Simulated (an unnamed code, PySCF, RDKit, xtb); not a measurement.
# C4H10Al+: a search for the lowest isomer, part 4 of 4

Only the formula C4H10Al+ is given (charge +1). Aim: find the structure of lowest free energy at 298.15 K, then its properties.

xtb, the unnamed code and PySCF; isolated molecules.

### Step 15. Electronic excitations (TD-PBE0/def2-SVPD)

An in-house driver calls PySCF's response routines at TD-PBE0/def2-SVPD; it has no typed input.

Output:

```text
coarse grid: 12168 points
cycle   1  E = -400.0061841779  dE =  3.234e-01  |g| = 4.433e-01  |ddm| = 4.454e+00
cycle   2  E = -399.9951652646  dE =  1.102e-02  |g| = 4.931e-01  |ddm| = 2.037e+00
cycle   3  E = -400.0665404546  dE = -7.138e-02  |g| = 3.623e-02  |ddm| = 9.300e-01
cycle   4  E = -400.0668098154  dE = -2.694e-04  |g| = 1.823e-02  |ddm| = 1.237e-01
cycle   5  E = -400.0668955527  dE = -8.574e-05  |g| = 4.752e-03  |ddm| = 2.904e-02
cycle   6  E = -400.0669014735  dE = -5.921e-06  |g| = 1.278e-03  |ddm| = 9.423e-03
final grid: 110448 points
cycle   7  E = -400.1244745228  dE = -2.199e-05  |g| = 7.837e-03  |ddm| = 7.206e-02
cycle   8  E = -400.1244677774  dE =  6.745e-06  |g| = 9.317e-03  |ddm| = 1.895e-02
cycle   9  E = -400.1244910735  dE = -2.330e-05  |g| = 2.413e-04  |ddm| = 1.075e-02
cycle  10  E = -400.1244910883  dE = -1.478e-08  |g| = 9.673e-05  |ddm| = 7.021e-04
cycle  11  E = -400.1244910905  dE = -2.276e-09  |g| = 2.845e-05  |ddm| = 2.017e-04
cycle  12  E = -400.1244910907  dE = -1.997e-10  |g| = 4.395e-06  |ddm| = 5.982e-05
converged SCF energy = -400.1244910907

Static polarisability (au): isotropic 70.674, principal 56.185 65.298 90.539

Singlet excitations
state   eV       nm        f      main configurations
  1   5.3069    233.6   0.00229   H->L 0.98
  2   5.6029    221.3   0.00499   H->L+1 0.98
  3   6.4921    191.0   0.26695   H->L+2 0.80, H-1->L 0.13
  4   6.6639    186.1   0.07454   H-1->L 0.81, H->L+2 0.10
  5   6.8846    180.1   0.00822   H-1->L+1 0.59, H-2->L 0.28
  6   6.9223    179.1   0.00674   H-2->L 0.68, H-1->L+1 0.27
  7   7.1489    173.4   0.05250   H-1->L+2 0.81, H-1->L+1 0.10
  8   7.1884    172.5   0.02245   H-2->L+1 0.82, H-2->L+2 0.14

Triplet excitations (Tamm-Dancoff, eV): 4.8978 5.0793 5.2324
```

The roots found:

| excited state | energy (eV) | strength |
| --- | --- | --- |
| 1 | 5.307 | 0.0023 |
| 2 | 5.603 | 0.0050 |
| 3 | 6.492 | 0.2670 |
| 4 | 6.664 | 0.0745 |
| 5 | 6.885 | 0.0082 |
| 6 | 6.922 | 0.0067 |
| 7 | 7.149 | 0.0525 |
| 8 | 7.188 | 0.0225 |

### Step 16. NMR shieldings (GIAO PBE0/pcSseg-1)

An in-house driver calls PySCF's response routines at GIAO PBE0/pcSseg-1; it has no typed input.

Output:

```text
coarse grid: 12168 points
cycle   1  E = -400.1779931584  dE =  3.682e-01  |g| = 4.624e-01  |ddm| = 3.248e+00
cycle   2  E = -400.1662676071  dE =  1.173e-02  |g| = 5.206e-01  |ddm| = 1.087e+00
cycle   3  E = -400.2412739168  dE = -7.501e-02  |g| = 3.679e-02  |ddm| = 5.303e-01
cycle   4  E = -400.2415497041  dE = -2.758e-04  |g| = 1.833e-02  |ddm| = 5.380e-02
cycle   5  E = -400.2416275936  dE = -7.789e-05  |g| = 5.183e-03  |ddm| = 1.834e-02
cycle   6  E = -400.2416346003  dE = -7.007e-06  |g| = 1.281e-03  |ddm| = 5.799e-03
final grid: 110448 points
cycle   7  E = -400.2710777103  dE = -1.841e-05  |g| = 8.086e-03  |ddm| = 1.905e-02
cycle   8  E = -400.2710704173  dE =  7.293e-06  |g| = 9.704e-03  |ddm| = 1.322e-02
cycle   9  E = -400.2710949310  dE = -2.451e-05  |g| = 2.819e-04  |ddm| = 7.275e-03
cycle  10  E = -400.2710949456  dE = -1.457e-08  |g| = 9.206e-05  |ddm| = 3.507e-04
cycle  11  E = -400.2710949474  dE = -1.812e-09  |g| = 3.355e-05  |ddm| = 8.969e-05
cycle  12  E = -400.2710949477  dE = -2.534e-10  |g| = 6.727e-06  |ddm| = 2.912e-05
converged SCF energy = -400.2710949477

GIAO shielding tensors (ppm)
atom      isotropic    diamagn.    paramagn.     s11        s22        s33       span
  0 C      150.130     254.668    -104.538    111.434    160.756    178.200     66.766
  1 C      181.659     254.788     -73.129    168.861    170.920    205.197     36.335
  2 C      164.040     248.560     -84.520    154.158    166.551    171.410     17.252
  3 C      148.895     253.980    -105.085    116.194    156.582    173.910     57.716
  4 Al     239.708     798.557    -558.849    -35.929     -5.196    760.249    796.178
  5 H       28.950      30.349      -1.399     24.397     26.714     35.738     11.340
  6 H       29.001      29.488      -0.487     25.308     27.510     34.184      8.875
  7 H       29.829      26.852       2.977     25.413     27.037     37.039     11.626
  8 H       29.795      29.110       0.685     25.469     26.917     36.999     11.530
  9 H       29.864      26.952       2.912     25.564     26.450     37.579     12.015
 10 H       28.976      28.069       0.908     23.946     26.747     36.237     12.291
 11 H       29.170      31.235      -2.065     24.715     27.761     35.034     10.320
 12 H       29.095      29.431      -0.335     26.485     26.952     33.850      7.365
 13 H       28.340      27.724       0.616     23.990     25.242     35.789     11.799
 14 H       31.303      33.493      -2.190     28.297     30.203     35.409      7.112
```

Isotropic shieldings, averaged over atoms that the bond graph makes equivalent (absolute, not shifts):

| atoms | shielding (ppm) |
| --- | --- |
| C1 | 150.1 |
| C2 | 181.7 |
| C3 | 164.0 |
| C4 | 148.9 |
| Al5 | 239.7 |
| H6, H7 | 28.98 |
| H8, H9, H10 | 29.83 |
| H11, H12 | 29.07 |
| H13, H14, H15 | 29.58 |

### Step 17. One electron fewer at the same geometry (PBE0/def2-SVPD)

Contents of input.yaml:

```yaml
crystal:
  periodic: [false, false, false]
  atoms:
    - {symbol: C, position_ang: [-0.923720, 1.227430, -0.121560]}
    - {symbol: C, position_ang: [2.698823, 0.504648, 1.001674]}
    - {symbol: C, position_ang: [-1.846272, 0.155621, 0.503442]}
    - {symbol: C, position_ang: [-1.401771, -0.207123, 1.920373]}
    - {symbol: Al, position_ang: [0.885353, 0.832109, 0.464032]}
    - {symbol: H, position_ang: [-1.004898, 1.297957, -1.218967]}
    - {symbol: H, position_ang: [-1.153454, 2.236516, 0.272536]}
    - {symbol: H, position_ang: [2.843064, 0.780919, 2.060563]}
    - {symbol: H, position_ang: [2.950331, -0.563903, 0.885824]}
    - {symbol: H, position_ang: [3.399801, 1.095830, 0.387638]}
    - {symbol: H, position_ang: [-2.882686, 0.528835, 0.518780]}
    - {symbol: H, position_ang: [-1.851494, -0.745540, -0.130019]}
    - {symbol: H, position_ang: [-1.432804, 0.659916, 2.601455]}
    - {symbol: H, position_ang: [-2.002193, -1.009331, 2.374365]}
    - {symbol: H, position_ang: [-0.352731, -0.608494, 1.927896]}
basis:
  gaussian:
    orbitals: def2-SVPD
total_charge: 2
magnetization:
  spin_polarized: true
  initial_magnetization: 1
hamiltonian:
  xc: pbe0
```

Command:

```sh
$ dft run input.yaml --threads 2 --pin off --max-ram 4350MiB --events-out events.jsonl --progress --plain --runs-dir runs
```

Output (excerpt; [...] marks lines left out):

```text
Warning: RAYON_NUM_THREADS=2 ignored (pool sized by the plan → 2); use --threads N
[... 2 set-up lines as earlier in the session ...]
[...]
1561 factors; their error is unknown
[...]
mean field -10872.98679737 eV, -399.5748948283 hartree, gradient 3.7e-5 eV, S^2 0.762798; 4 other end points of the search recorded, 0 dependent functions left out
reference -10872.98684100 eV, -399.5748964317 hartree; 23, 22 occupied and 161, 162 virtual orbitals, 1561 factors
Total energy: -10872.98684100 eV, -399.5748964317 hartree
```

Wall time 9.6 s (2 threads of Arm Neoverse V2, shared host); peak memory 0.59 GiB.

Difference from the parent: 14.95 eV.

### Step 18. One electron more at the same geometry (PBE0/def2-SVPD)

Contents of input.yaml:

```yaml
basis:
  gaussian:
    orbitals: def2-SVPD
crystal:
  periodic: [false, false, false]
  atoms:
    - symbol: C
      position_ang: [-0.923720, 1.227430, -0.121560]
    - symbol: C
      position_ang: [2.698823, 0.504648, 1.001674]
    - symbol: C
      position_ang: [-1.846272, 0.155621, 0.503442]
    - symbol: C
      position_ang: [-1.401771, -0.207123, 1.920373]
    - symbol: Al
      position_ang: [0.885353, 0.832109, 0.464032]
    - symbol: H
      position_ang: [-1.004898, 1.297957, -1.218967]
    - symbol: H
      position_ang: [-1.153454, 2.236516, 0.272536]
    - symbol: H
      position_ang: [2.843064, 0.780919, 2.060563]
    - symbol: H
      position_ang: [2.950331, -0.563903, 0.885824]
    - symbol: H
      position_ang: [3.399801, 1.095830, 0.387638]
    - symbol: H
      position_ang: [-2.882686, 0.528835, 0.518780]
    - symbol: H
      position_ang: [-1.851494, -0.745540, -0.130019]
    - symbol: H
      position_ang: [-1.432804, 0.659916, 2.601455]
    - symbol: H
      position_ang: [-2.002193, -1.009331, 2.374365]
    - symbol: H
      position_ang: [-0.352731, -0.608494, 1.927896]
hamiltonian:
  xc: pbe0
scf:
  lower_state_search: off
magnetization:
  spin_polarized: true
  initial_magnetization: 1
```

Command:

```sh
$ dft run input.yaml --threads 2 --pin off --max-ram 4350MiB --events-out events.jsonl --progress --plain --runs-dir runs
```

Output (excerpt; [...] marks lines left out):

```text
Warning: RAYON_NUM_THREADS=2 ignored (pool sized by the plan → 2); use --threads N
[... 2 set-up lines as earlier in the session ...]
[...]
1561 factors; their error is unknown
[...]
mean field -10892.57463502 eV, -400.2947345848 hartree, gradient 9.4e-6 eV, S^2 0.758586; 0 other end points of the search recorded, 0 dependent functions left out
reference -10892.57468054 eV, -400.2947362575 hartree; 24, 23 occupied and 160, 161 virtual orbitals, 1561 factors
Total energy: -10892.57468054 eV, -400.2947362575 hartree
Checks for a lower state left out: stability, starts, cluster_reference, orbital_swaps, neighbouring_geometries, increment
```

Wall time 6.3 s (2 threads of Arm Neoverse V2, shared host); peak memory 0.53 GiB.

Parent less the species with the added electron: 4.64 eV.

### Step 19. The triplet at the same geometry (PBE0/def2-SVPD)

Contents of input.yaml:

```yaml
crystal:
  periodic: [false, false, false]
  atoms:
    - {symbol: C, position_ang: [-0.923720, 1.227430, -0.121560]}
    - {symbol: C, position_ang: [2.698823, 0.504648, 1.001674]}
    - {symbol: C, position_ang: [-1.846272, 0.155621, 0.503442]}
    - {symbol: C, position_ang: [-1.401771, -0.207123, 1.920373]}
    - {symbol: Al, position_ang: [0.885353, 0.832109, 0.464032]}
    - {symbol: H, position_ang: [-1.004898, 1.297957, -1.218967]}
    - {symbol: H, position_ang: [-1.153454, 2.236516, 0.272536]}
    - {symbol: H, position_ang: [2.843064, 0.780919, 2.060563]}
    - {symbol: H, position_ang: [2.950331, -0.563903, 0.885824]}
    - {symbol: H, position_ang: [3.399801, 1.095830, 0.387638]}
    - {symbol: H, position_ang: [-2.882686, 0.528835, 0.518780]}
    - {symbol: H, position_ang: [-1.851494, -0.745540, -0.130019]}
    - {symbol: H, position_ang: [-1.432804, 0.659916, 2.601455]}
    - {symbol: H, position_ang: [-2.002193, -1.009331, 2.374365]}
    - {symbol: H, position_ang: [-0.352731, -0.608494, 1.927896]}
basis:
  gaussian: {orbitals: def2-SVPD}
total_charge: 1
magnetization: {spin_polarized: true, initial_magnetization: 2}
hamiltonian: {xc: pbe0}
```

Command:

```sh
$ dft run input.yaml --threads 2 --pin off --max-ram 4350MiB --events-out events.jsonl --progress --plain --runs-dir runs
```

Output (excerpt; [...] marks lines left out):

```text
Warning: RAYON_NUM_THREADS=2 ignored (pool sized by the plan → 2); use --threads N
[... 2 set-up lines as earlier in the session ...]
[...]
1561 factors; their error is unknown
[...]
mean field -10883.04884598 eV, -399.9446682943 hartree, gradient 7.8e-6 eV, S^2 2.004984; 4 other end points of the search recorded, 0 dependent functions left out
reference -10883.04888615 eV, -399.9446697707 hartree; 24, 22 occupied and 160, 162 virtual orbitals, 1561 factors
Total energy: -10883.04888615 eV, -399.9446697707 hartree
```

It took 20 s on 2 threads of Arm Neoverse V2, shared host; peak memory 0.61 GiB.

It lies 4.89 eV above the singlet.

### Step 20. What came out

This closing draws on all 4 parts.

| quantity | value |
| --- | --- |
| lowest structure found | CC[CH2][Al+][CH3], singlet, C1 |
| next finalist | CC[CH2][Al+][CH3], singlet, 1.9 kcal/mol higher in G |
| share at equilibrium, among the finalists | 96.1 % |
| funnel | 76 starts, 43 minima at GFN2-xTB, 19 screening runs, 6 relaxed, 3 ranked |
| harmonic wavenumbers, lowest and highest (B3LYP-D3(BJ)/def2-SVP) | 47 and 3136 cm⁻¹ |
| rotational constants, same geometry | 0.2471, 0.06928, 0.05735 cm⁻¹ |
| HOMO energy (PBE0/def2-SVPD) | -12.98 eV |
| LUMO energy (PBE0/def2-SVPD) | -6.21 eV |
| HOMO–LUMO gap (PBE0/def2-SVPD) | 6.77 eV |
| lowest excitation (TD-PBE0/def2-SVPD) | 5.31 eV (f = 0.002) |
| strongest of the states computed, same level | 6.49 eV (f = 0.267) |
| lowest triplet excitation, same level, Tamm-Dancoff | 4.90 eV |
| vertical ionisation energy | 14.95 eV |
| vertical recombination energy (electron added) | 4.64 eV |
| vertical triplet less singlet | +4.89 eV |

In words: The lowest structure found is `CC[CH2][Al+][CH3]`. The next finalist is drawn with the same bonds. HF/STO-3G, r2SCAN-D4/def2-SVP, B3LYP-D3(BJ)/def2-SVP, HF/def2-SVP and MP2/def2-SVP already put its bonding pattern lowest among the structures in one piece; GFN2-xTB favours the singlet C[C+](C)[CH2][AlH2] (c015c, not a finalist). 19 minima inside the window were never screened. Lowest found is not proven lowest: the search is finite, and each finalist counts with one conformer. Patterns outside the rules of the enumeration were met only by chance.
